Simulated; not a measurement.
# BeGa: a trial structure relaxed, part 3 of 3

Where does BeGa go from the start given, CuAu (L1_0) type (P4/mmm, No. 123)?

DFT PBE, scalar-relativistic, plane waves, PAW. Earlier steps stand in the parts before.

**8. Full relaxation (the lower structure)**

The input, input.yaml:

```yaml
crystal:
  lattice:
    - [2.5552555599, -2.797922093, 0.0]
    - [2.5552555599, 2.797922093, 0.0]
    - [0.0, 0.0, 3.6592292846]
  atoms:
    - { symbol: Be, position: [0.2129267987, 0.7870732013, 0.5] }
    - { symbol: Be, position: [0.7870732013, 0.2129267987, 0.5] }
    - { symbol: Ga, position: [0.7448063137, 0.7448063137, 0.0] }
    - { symbol: Ga, position: [0.2551936863, 0.2551936863, 0.0] }
basis:
  ecutwfc: 420
kpoints:
  mp_grid: { grid: [12, 12, 12] }
hamiltonian:
  xc: pbe
scf:
  occupations: { method: gaussian, width: 0.1 }
output:
  forces: true
  stress: true
  eigenvalues: true
relax:
  adjacent_minimum: "off"
  f_tol: 0.01
  max_steps: 80
  cell: { stress_tol: 0.05 }
```

Started as:

```sh
> dft run input.yaml --threads 1 --pin off --max-ram 2560MiB --backend cpu --events-out ev --progress --plain --runs-dir out
```

The program printed:

```text
Warning: RAYON_NUM_THREADS=1 ignored (pool sized by the plan → 1); use --threads N
Engine: dft, aarch64-unknown-linux-gnu
Pseudopotentials: kind: paw
Pseudopotential: Be, paw, valence charge 2, recommended cutoff 420 eV (normal), Be.paw
Pseudopotential: Ga, paw, valence charge 13, recommended cutoff 420 eV (normal), Ga.paw
Functional definition: PBE
  parameter kappa = 0.804
  parameter beta = 0.06672455060314922
  exchange = pbe_x(kappa = kappa, mu = beta*pi^2/3)
  correlation = pbe_c(beta = beta)
Crystal: 4 atoms, lattice volume = 52.323 Å³
Basis set: ecut = 420 eV, 1017 PW (Γ), exchange–correlation on 54×54×50 points (8 copies of the dense FFT grid, shifted against one another)
Bands: 19, of which v1, the nominal top of the filled ones, is band 15 counted from 1 (14 counted from 0)
Symmetry: 8 space group operations
Space group: Cmmm (ITA 65), of the structure as read, at distance tolerance 3.7e-5 Å
k-points: 301 of 1728
Non-local potential: Be, projectors of the file, l = 0: 2, l = 1: 2, l = 2: 1
Non-local potential: Ga, projectors of the file, l = 0: 2, l = 1: 2, l = 2: 3, l = 3: 1
PAW form: soft (Blöchl's): semilocal exchange-correlation on the pseudo side does not see the compensation charge
PAW one-centre angular grid: Be, 110 points (default); XC on 64 Gauss nodes
PAW one-centre angular grid: Ga, 590 points (default); XC on 64 Gauss nodes
Initial density: superposition of atomic densities (neutral atoms: chi_scale 0, normalization atom), corrected by the library's trained network
Initial wavefunctions: pseudopotential atomic-orbital guess
Functional: x = pbe(κ = 0.804, μ = 0.2195149727645171), c = pbe(β = 0.06672455060314922)
SCF iter   1: F=—  HF=-7750.203289 eV  |F-HF|=—  |Δ(HF+E_count)|=         —  Δρ=1.22e-3  dr2=5.55e-4  ethr=1.77e-3  ⟨swp⟩=5.0  Hψ=26907  notcnv=0
preconditioner: auto → Kerker (q_TF=auto, 2.487 Å⁻¹)  [metal: Δε(μ)=0.013 eV  Ē_g=14.681 eV  σ=0.100 eV  W_gap=0.08  n_scr=18 (ndim 8)  ℏωp=28.1 eV  f_vac=0.000  D(μ)=1.43/eV (n_scr^D=6)]
SCF iter   2: F=—  HF=-7750.201849 eV  |F-HF|=—  |Δ(HF+E_count)|=   1.44e-3  Δρ=8.35e-4  dr2=2.89e-4  ethr=1.85e-6  ⟨swp⟩=2.0  Hψ=12106  notcnv=0
SCF iter   3: F=—  HF=-7750.201829 eV  |F-HF|=—  |Δ(HF+E_count)|=   1.94e-5  Δρ=4.35e-4  dr2=9.31e-5  ethr=9.65e-7  ⟨swp⟩=2.0  Hψ=8792  notcnv=0
SCF iter   4: F=—  HF=-7750.201779 eV  |F-HF|=—  |Δ(HF+E_count)|=   4.98e-5  Δρ=1.66e-4  dr2=1.39e-5  ethr=3.10e-7  ⟨swp⟩=2.0  Hψ=6462  notcnv=0
SCF iter   5: F=—  HF=-7750.201778 eV  |F-HF|=—  |Δ(HF+E_count)|=   1.67e-6  Δρ=8.66e-5  dr2=2.61e-6  ethr=4.62e-8  ⟨swp⟩=2.7  Hψ=9410  notcnv=0
SCF iter   6: F=—  HF=-7750.201777 eV  |F-HF|=—  |Δ(HF+E_count)|=   7.26e-7  Δρ=2.32e-5  dr2=2.17e-7  ethr=8.70e-9  ⟨swp⟩=2.1  Hψ=8842  notcnv=0
SCF iter   7: F=-7750.201777 eV  HF=-7750.201777 eV  |F-HF|=1.02e-8  |Δ(HF+E_count)|=   1.23e-7  Δρ=3.61e-6  dr2=7.95e-9  ethr=3.33e-10  ⟨swp⟩=4.5  Hψ=21666  notcnv=0
SCF 1 converged in 7 iterations: F = -7750.201777 eV  dr2 = 7.95e-9
relax step   1: F+E_penalty+E_count = -7750.20177686 eV  Δ(F+E_penalty+E_count) = +0.000e0 eV  max|allowed force component| = 3.035e-2 eV/Å  Δτ_max = 0.0000 Å  P = -0.066 GPa  Ω = 52.323 Å³  (7 SCF iters, dr2 threshold 1.00e-7 eV, accepted)
Crystal: 4 atoms, lattice volume = 52.142 Å³
Basis set: ecut = 420 eV, 1009 PW (Γ), exchange–correlation on 54×54×50 points (8 copies of the dense FFT grid, shifted against one another)
Initial density: handed on by an earlier stage of this run
Initial wavefunctions: those handed on with the density
iter 1 solved again at ethr=2.98e-7 eV; its pass at ethr=3.10e-3 eV (dr2=8.95e-5 eV) is discarded
SCF iter   1: F=—  HF=-7750.203725 eV  |F-HF|=—  |Δ(HF+E_count)|=         —  Δρ=4.07e-4  dr2=1.03e-4  ethr=2.98e-7  ⟨swp⟩=2.1  Hψ=31837  notcnv=0
preconditioner: auto → Kerker (q_TF=auto, 2.488 Å⁻¹)  [metal: Δε(μ)=0.008 eV  Ē_g=14.680 eV  σ=0.100 eV  W_gap=0.04  n_scr=18 (ndim 8)  ℏωp=28.2 eV  f_vac=0.000  D(μ)=1.49/eV (n_scr^D=8)]
SCF iter   2: F=—  HF=-7750.203662 eV  |F-HF|=—  |Δ(HF+E_count)|=   6.31e-5  Δρ=2.56e-4  dr2=4.10e-5  ethr=2.98e-7  ⟨swp⟩=1.0  Hψ=5724  notcnv=0
SCF iter   3: F=—  HF=-7750.203656 eV  |F-HF|=—  |Δ(HF+E_count)|=   5.82e-6  Δρ=8.60e-5  dr2=3.15e-6  ethr=1.37e-7  ⟨swp⟩=2.1  Hψ=9629  notcnv=0
SCF iter   4: F=-7750.203653 eV  HF=-7750.203653 eV  |F-HF|=9.40e-8  |Δ(HF+E_count)|=   2.94e-6  Δρ=2.54e-5  dr2=3.73e-7  ethr=1.33e-9  ⟨swp⟩=3.0  Hψ=25435  notcnv=0
the search or the solves at the SCF's close seem to have found levels that the self-consistency loop had missed (the run counts 1). By its estimate they hold under 1e-12 electrons; where the run keeps them, the occupations were computed again with them
SCF 2 converged in 4 iterations: F = -7750.203653 eV  dr2 = 3.73e-7
relax step   2: F+E_penalty+E_count = -7750.20365289 eV  Δ(F+E_penalty+E_count) = -1.876e-3 eV  max|allowed force component| = 1.037e-2 eV/Å  Δτ_max = 0.0028 Å  P = +0.185 GPa  Ω = 52.142 Å³  energy of the carried Pulay correction = +6.134e-5 eV  (4 SCF iters, dr2 threshold 4.00e-7 eV, accepted)
Crystal: 4 atoms, lattice volume = 52.163 Å³
iter 1 solved again at ethr=4.64e-7 eV; its pass at ethr=3.10e-3 eV (dr2=1.39e-4 eV) is discarded
SCF iter   1: F=—  HF=-7750.204870 eV  |F-HF|=—  |Δ(HF+E_count)|=         —  Δρ=5.00e-4  dr2=1.43e-4  ethr=4.64e-7  ⟨swp⟩=2.0  Hψ=31539  notcnv=0
preconditioner: auto → Kerker (q_TF=auto, 2.488 Å⁻¹)  [metal: Δε(μ)=0.002 eV  Ē_g=14.682 eV  σ=0.100 eV  W_gap=0.01  n_scr=18 (ndim 8)  ℏωp=28.2 eV  f_vac=0.000  D(μ)=1.52/eV (n_scr^D=8)]
SCF iter   2: F=—  HF=-7750.204799 eV  |F-HF|=—  |Δ(HF+E_count)|=   7.16e-5  Δρ=3.24e-4  dr2=6.05e-5  ethr=4.64e-7  ⟨swp⟩=1.0  Hψ=5719  notcnv=0
SCF iter   3: F=—  HF=-7750.204789 eV  |F-HF|=—  |Δ(HF+E_count)|=   9.21e-6  Δρ=8.81e-5  dr2=2.55e-6  ethr=2.02e-7  ⟨swp⟩=2.5  Hψ=10317  notcnv=0
SCF iter   4: F=-7750.204786 eV  HF=-7750.204786 eV  |F-HF|=8.40e-8  |Δ(HF+E_count)|=   3.13e-6  Δρ=2.60e-5  dr2=2.61e-7  ethr=1.33e-9  ⟨swp⟩=6.2  Hψ=29417  notcnv=0
SCF 3 converged in 4 iterations: F = -7750.204786 eV  dr2 = 2.61e-7
relax step   3: F+E_penalty+E_count = -7750.20478614 eV  Δ(F+E_penalty+E_count) = -1.133e-3 eV  max|allowed force component| = 1.515e-2 eV/Å  Δτ_max = 0.0024 Å  P = +0.091 GPa  Ω = 52.163 Å³  energy of the carried Pulay correction = +5.413e-5 eV  (4 SCF iters, dr2 threshold 4.00e-7 eV, accepted)
[... from here on, the SCF cycles and remarks between the steps are left out ...]
relax step   4: F+E_penalty+E_count = -7750.20395465 eV  Δ(F+E_penalty+E_count) = +8.315e-4 eV  max|allowed force component| = 6.128e-2 eV/Å  Δτ_max = 0.0166 Å  P = +0.186 GPa  Ω = 51.917 Å³  energy of the carried Pulay correction = +1.381e-4 eV  (5 SCF iters, dr2 threshold 3.98e-7 eV, rejected (line search))
relax step   5: F+E_penalty+E_count = -7750.20700681 eV  Δ(F+E_penalty+E_count) = -2.221e-3 eV  max|allowed force component| = 2.053e-2 eV/Å  Δτ_max = 0.0083 Å  P = -0.013 GPa  Ω = 52.137 Å³  energy of the carried Pulay correction = +6.296e-5 eV  (8 SCF iters, accepted)
relax step   6: F+E_penalty+E_count = -7750.20247893 eV  Δ(F+E_penalty+E_count) = +4.528e-3 eV  max|allowed force component| = 5.324e-2 eV/Å  Δτ_max = 0.0281 Å  P = +0.131 GPa  Ω = 51.846 Å³  energy of the carried Pulay correction = +1.622e-4 eV  (6 SCF iters, dr2 threshold 1.98e-7 eV, rejected (line search))
relax step   7: F+E_penalty+E_count = -7750.20792425 eV  Δ(F+E_penalty+E_count) = -9.174e-4 eV  max|allowed force component| = 4.871e-3 eV/Å  Δτ_max = 0.0360 Å  P = -0.045 GPa  Ω = 51.939 Å³  energy of the carried Pulay correction = +1.305e-4 eV  (8 SCF iters, accepted)
relax step   8: F+E_penalty+E_count = -7750.20802765 eV  Δ(F+E_penalty+E_count) = -1.034e-4 eV  max|allowed force component| = 4.171e-3 eV/Å  Δτ_max = 0.0070 Å  P = +0.126 GPa  Ω = 51.880 Å³  energy of the carried Pulay correction = +1.508e-4 eV  (5 SCF iters, dr2 threshold 1.12e-7 eV, accepted)
relax step   9: F+E_penalty+E_count = -7750.20804521 eV  Δ(F+E_penalty+E_count) = -1.756e-5 eV  max|allowed force component| = 2.122e-3 eV/Å  Δτ_max = 0.0029 Å  P = -0.036 GPa  Ω = 51.992 Å³  energy of the carried Pulay correction = +1.124e-4 eV  (4 SCF iters, dr2 threshold 1.73e-7 eV, accepted)
relax step  10: F+E_penalty+E_count = -7750.20806347 eV  Δ(F+E_penalty+E_count) = -1.826e-5 eV  max|allowed force component| = 3.119e-4 eV/Å  Δτ_max = 0.0014 Å  P = +0.006 GPa  Ω = 51.958 Å³  energy of the carried Pulay correction = +1.238e-4 eV  (4 SCF iters, dr2 threshold 6.74e-9 eV, accepted)
Initial wavefunctions: pseudopotential atomic-orbital guess (no wavefunctions were taken with the density)
iter 1 solved again at ethr=4.00e-7 eV; its pass at ethr=3.10e-3 eV (dr2=1.20e-4 eV) is discarded
SCF iter   1: F=—  HF=-7750.207884 eV  |F-HF|=—  |Δ(HF+E_count)|=         —  Δρ=3.39e-4  dr2=1.30e-6  ethr=4.00e-7  ⟨swp⟩=2.0  Hψ=39511  notcnv=0
preconditioner: auto → Kerker (q_TF=auto, 2.490 Å⁻¹)  [metal: Δε(μ)=0.009 eV  Ē_g=14.687 eV  σ=0.100 eV  W_gap=0.05  n_scr=18 (ndim 8)  ℏωp=28.2 eV  f_vac=0.000  D(μ)=1.12/eV (n_scr^D=6)]
SCF iter   2: F=—  HF=-7750.207887 eV  |F-HF|=—  |Δ(HF+E_count)|=   2.82e-6  Δρ=1.72e-4  dr2=3.61e-7  ethr=4.34e-9  ⟨swp⟩=1.1  Hψ=5838  notcnv=0
SCF iter   3: F=—  HF=-7750.207924 eV  |F-HF|=—  |Δ(HF+E_count)|=   3.73e-5  Δρ=1.12e-5  dr2=9.10e-9  ethr=1.20e-9  ⟨swp⟩=2.4  Hψ=9524  notcnv=0
SCF iter   4: F=—  HF=-7750.207924 eV  |F-HF|=—  |Δ(HF+E_count)|=   9.60e-8  Δρ=1.18e-6  dr2=4.91e-10  ethr=3.03e-11  ⟨swp⟩=2.0  Hψ=10245  notcnv=0
SCF iter   5: F=—  HF=-7750.207924 eV  |F-HF|=—  |Δ(HF+E_count)|=  3.75e-10  Δρ=3.01e-7  dr2=4.37e-11  ethr=1.00e-12  ⟨swp⟩=4.6  Hψ=21195  notcnv=0
SCF iter   6: F=-7750.207924 eV  HF=-7750.207924 eV  |F-HF|=2.73e-12  |Δ(HF+E_count)|=  2.73e-12  Δρ=1.39e-7  dr2=7.34e-12  ethr=1.00e-12  ⟨swp⟩=3.8  Hψ=17184  notcnv=0
SCF 11 converged in 6 iterations: F = -7750.207924 eV  dr2 = 7.34e-12
relax step  11: F+E_penalty+E_count = -7750.20792437 eV  Δ(F+E_penalty+E_count) = +1.391e-4 eV  max|allowed force component| = 2.545e-4 eV/Å  Δτ_max = 0.0000 Å  P = +0.005 GPa  Ω = 51.958 Å³  stress off target by 8.39e-3 GPa  SCF on the basis re-selected at this cell (its energy is not comparable with the rows above)  (6 SCF iters)
basis re-selected at this cell: Δ(F+E_penalty+E_count) = +1.391e-4 eV, ΔP = -0.000 GPa vs the last step (what re-selecting the basis moved, of the pressure what is left beyond the Pulay correction that the steps carried, after the strain that the cell walked since its last selection, with what the two solves' SCF thresholds leave and, on support functions, any second-order correction that the steps lacked; it is no measure of the basis error at this ecutwfc). This SCF's stress stands 8.39e-3 GPa from its target on what of the cell is left free (relax.cell.stress_tol is 5.00e-2 GPa) and its largest allowed force component is 2.54e-4 eV/Å (relax.f_tol is 1.00e-2 eV/Å): within both
SCF converged after 6 iterations
Free energy (F): -7750.207924 eV
Harris-Foulkes:  -7750.207924 eV  (|F-HF|=2.73e-12)
Internal energy: -7750.202331 eV  (E = F + TS)
E sigma→0 (E₀):  -7750.205128 eV
Entropy (-TS):   -0.005593 eV (-1.398 meV/atom)
Fermi energy:    9.989047 eV
--- Per-component energies (eV) ---
  E_band       = -49.906133
  E_kinetic    = 268.619418
  E_local      = -3948.155565  (includes V_loc(G=0)·N_el)
  E_nonlocal   = 855.333471
  E_hartree    = 1875.225402
  E_xc         = -177.240470
  E_vxc        = -157.020888  (∫ρ·V_xc dr)
  E_paw        = -4093.025321  (= ΣΔE_a)
  E_vpaw       = -819.133054  (= ΣTr[D̂ρ^β])
  E_aug_tail   = -0.000228  (compensation charges beyond the density's cutoff)
  E_ewald      = -2530.959037
  E_smearing   = -0.005593  (= −TS)
  E_closure    = 0.000000  (closes the sum)
  Σ components = -7750.207924   (vs F -7750.207924, Δ=0.00e0)
--- Forces (eV/Å), atoms counted from 1 ---
  atom   1  Be    -0.00000000    -0.00025449     0.00000000
  atom   2  Be     0.00000000     0.00025449     0.00000000
  atom   3  Ga    -0.00025282    -0.00000000    -0.00000000
  atom   4  Ga     0.00025282     0.00000000     0.00000000
  max |Σ_I F_I| component: 3.42e-18 eV/Å
--- Stress (GPa, compression-positive) ---
        0.008395      -0.000000       0.000000
       -0.000000       0.008148      -0.000000
        0.000000      -0.000000      -0.000317
  P = ⅓ Tr σ = 0.0054 GPa (0.054 kbar)
--- Band table (eV; the first three rows and the last of 301) ---
  k-point 0: bands = ["-5.4553", "-5.3550", "-5.2391", "-5.1622", "-5.1084", "-4.9587", "-4.9436", "-4.9209", "-4.8706", "-4.7013", "-1.8801", "6.9671", "7.1904", "7.6933", "8.6660", "11.1031", "11.3206", "15.4341", "15.6968"]
  k-point 1: bands = ["-5.4550", "-5.3549", "-5.2368", "-5.1654", "-5.1114", "-4.9598", "-4.9396", "-4.9217", "-4.8706", "-4.7013", "-1.8121", "6.9775", "7.1312", "7.2778", "8.7369", "11.1324", "12.0865", "15.3335", "15.7613"]
  k-point 2: bands = ["-5.4542", "-5.3546", "-5.2308", "-5.1741", "-5.1197", "-4.9626", "-4.9290", "-4.9236", "-4.8705", "-4.7011", "-1.6099", "5.8344", "7.3203", "7.5387", "8.9504", "11.2174", "13.6627", "14.7831", "15.0448"]
  k-point 300: bands = ["-5.3486", "-5.2627", "-5.2251", "-5.2244", "-5.0775", "-4.9990", "-4.9413", "-4.9143", "-4.8831", "-4.8322", "4.7323", "5.0249", "5.3151", "5.4443", "5.6569", "5.8563", "8.2869", "8.9570", "20.2516"]
--- Relaxed structure (10 steps of the walk, 8 accepted, 1 SCFs on fresh bases) ---
  F+E_penalty+E_count = -7750.20792437 eV   max|allowed force component| = 2.545e-4 eV/Å   (the final SCF, on the basis selected at the relaxed cell)
  cell:  # Å, volume = 51.9585 Å³
    - [2.612075213132891, -2.7373737203656168, 4.459706013080679e-18]
    - [2.612075213132891, 2.7373737203656168, -4.459706013080724e-18]
    - [-3.1655039825337774e-32, -5.832573710540269e-18, 3.6333464497572714]
  atoms:
    - { symbol: Be, position: [0.22026850600943132, 0.7797314939905686, 0.49999999999999994] }
    - { symbol: Be, position: [0.7797314939905686, 0.22026850600943132, 0.49999999999999994] }
    - { symbol: Ga, position: [0.7455477849911332, 0.7455477849911332, -3.85831898124654e-34] }
    - { symbol: Ga, position: [0.2544522150088667, 0.2544522150088667, 5.170990688382937e-34] }
```

Run time: 3.5 min. Hardware: 1 thread of Arm Neoverse V2, shared host; peak memory 0.52 GiB.

Step by step:

| step | energy from step 1 (eV/cell) | largest force component (eV/Å) | pressure (GPa) | volume (Å³) |
| --- | --- | --- | --- | --- |
| 1 | 0.0000 | 0.0304 | -0.07 | 52.32 |
| 2 | -0.0019 | 0.0104 | 0.19 | 52.14 |
| 3 | -0.0030 | 0.0151 | 0.09 | 52.16 |
| 4 | -0.0022 | 0.0613 | 0.19 | 51.92 |
| 5 | -0.0052 | 0.0205 | -0.01 | 52.14 |
| 6 | -0.0007 | 0.0532 | 0.13 | 51.85 |
| 7 | -0.0061 | 0.0049 | -0.05 | 51.94 |
| 8 | -0.0063 | 0.0042 | 0.13 | 51.88 |
| 9 | -0.0063 | 0.0021 | -0.04 | 51.99 |
| 10 | -0.0063 | 0.0003 | 0.01 | 51.96 |
| 11 | -0.0061 | 0.0003 | 0.01 | 51.96 |

Step 1 is the start. Step 11 repeats the geometry before it on a plane-wave basis chosen anew for that cell, so its energy need not be comparable with the rows above. Steps 4, 6 were tried and not accepted.

Lengths and angles in the start's conventional setting:

|  | before | after | change |
| --- | --- | --- | --- |
| a (Å) | 5.111 | 5.224 | +2.2 % |
| b (Å) | 5.596 | 5.475 | -2.2 % |
| c (Å) | 3.659 | 3.633 | -0.7 % |
| volume (Å³/atom) | 13.08 | 12.99 | -0.7 % |
| shortest distance (Å) | 2.383 | 2.412 | +1.2 % |
| space group (0.01 Å) | Cmmm | Cmmm | same |

The run keeps the 8 symmetry operations of the start, so it could not have lowered the symmetry.

**9. Changing settings: mixing.algorithm broyden, mixing.beta 0.5**

The input, input.yaml:

```yaml
crystal:
  lattice:
    - [2.6120752131, -2.7373737204, 0.0]
    - [2.6120752131, 2.7373737204, 0.0]
    - [0.0, 0.0, 3.6333464498]
  atoms:
    - { symbol: Be, position: [0.220268506, 0.779731494, 0.5] }
    - { symbol: Be, position: [0.779731494, 0.220268506, 0.5] }
    - { symbol: Ga, position: [0.745547785, 0.745547785, 0.0] }
    - { symbol: Ga, position: [0.254452215, 0.254452215, 0.0] }
basis:
  ecutwfc: 420
kpoints:
  mp_grid: { grid: [12, 12, 12] }
hamiltonian:
  xc: pbe
scf:
  occupations: { method: gaussian, width: 0.1 }
  mixing: { algorithm: broyden, beta: 0.5 }
output:
  forces: true
  eigenvalues: true
  stress: true
```

Started as:

```sh
> dft run input.yaml --threads 1 --pin off --max-ram 2560MiB --backend cpu --events-out ev --progress --plain --runs-dir out
```

The program printed, shortened:

```text
Warning: RAYON_NUM_THREADS=1 ignored (pool sized by the plan → 1); use --threads N
[...]
[... 4 set-up lines as earlier in the session ...]
[...]
Crystal: 4 atoms, lattice volume = 51.958 Å³
[...]
  atom   4  Ga     0.00022935     0.00000000     0.00000000
[...]
--- Stress (GPa, compression-positive) ---
        0.008088       0.000000       0.000000
        0.000000       0.007808       0.000000
        0.000000       0.000000      -0.000687
  P = ⅓ Tr σ = 0.0051 GPa (0.051 kbar)
--- Band table (eV; the first three rows and the last of 301) ---
  k-point 0: bands = ["-5.4553", "-5.3550", "-5.2391", "-5.1621", "-5.1084", "-4.9587", "-4.9436", "-4.9209", "-4.8707", "-4.7013", "-1.8801", "6.9672", "7.1904", "7.6933", "8.6660", "11.1031", "11.3206", "15.4341", "15.6967"]
[...]
```

Run time: 16 s. Hardware: 1 thread of Arm Neoverse V2, shared host; peak memory 0.48 GiB.

```csv
run,ending,energy change,pressure (GPa),gap (eV),force (eV/Å),cycles,time
step 8,converged,0,0.0,0.00,0.00,-,3.5 min
variant,converged,0.0 meV/atom,0.0,0.00,0.00,6,16 s
```

Same state: the changed mixing leaves the energy within 0.5 meV/atom.

**10. Results**

What follows sums up all 3 parts.

Formation energies count from the elements, computed with the same settings in runs not shown here.

Rows marked E are candidates relaxed earlier by the same steps.

```
candidate                                   start  space group at the end  atoms  volume (Å³/atom)  energy above the lowest (meV/atom)  gap on the mesh (eV)  formation energy (eV/atom)
       A'                      from a rattle test                    Cmmm      4             12.99                                 0.0                  0.00                      +0.341
        A      CuAu (L1_0) type (P4/mmm, No. 123)                  P4/mmm      2             12.89                                 1.5                  0.00                      +0.343
       E1  caesium chloride type (Pm-3m, No. 221)                   Pm-3m      2             13.07                                89.3                  0.00                      +0.431
```

A' and A end within 1.5 meV/atom of each other, too close to rank at this accuracy. The ranking holds among these candidates alone. The lowest formation energy here, +0.34 eV/atom, is positive, so the elements lie lower than the structures tried; another structure of the compound can lie lower.
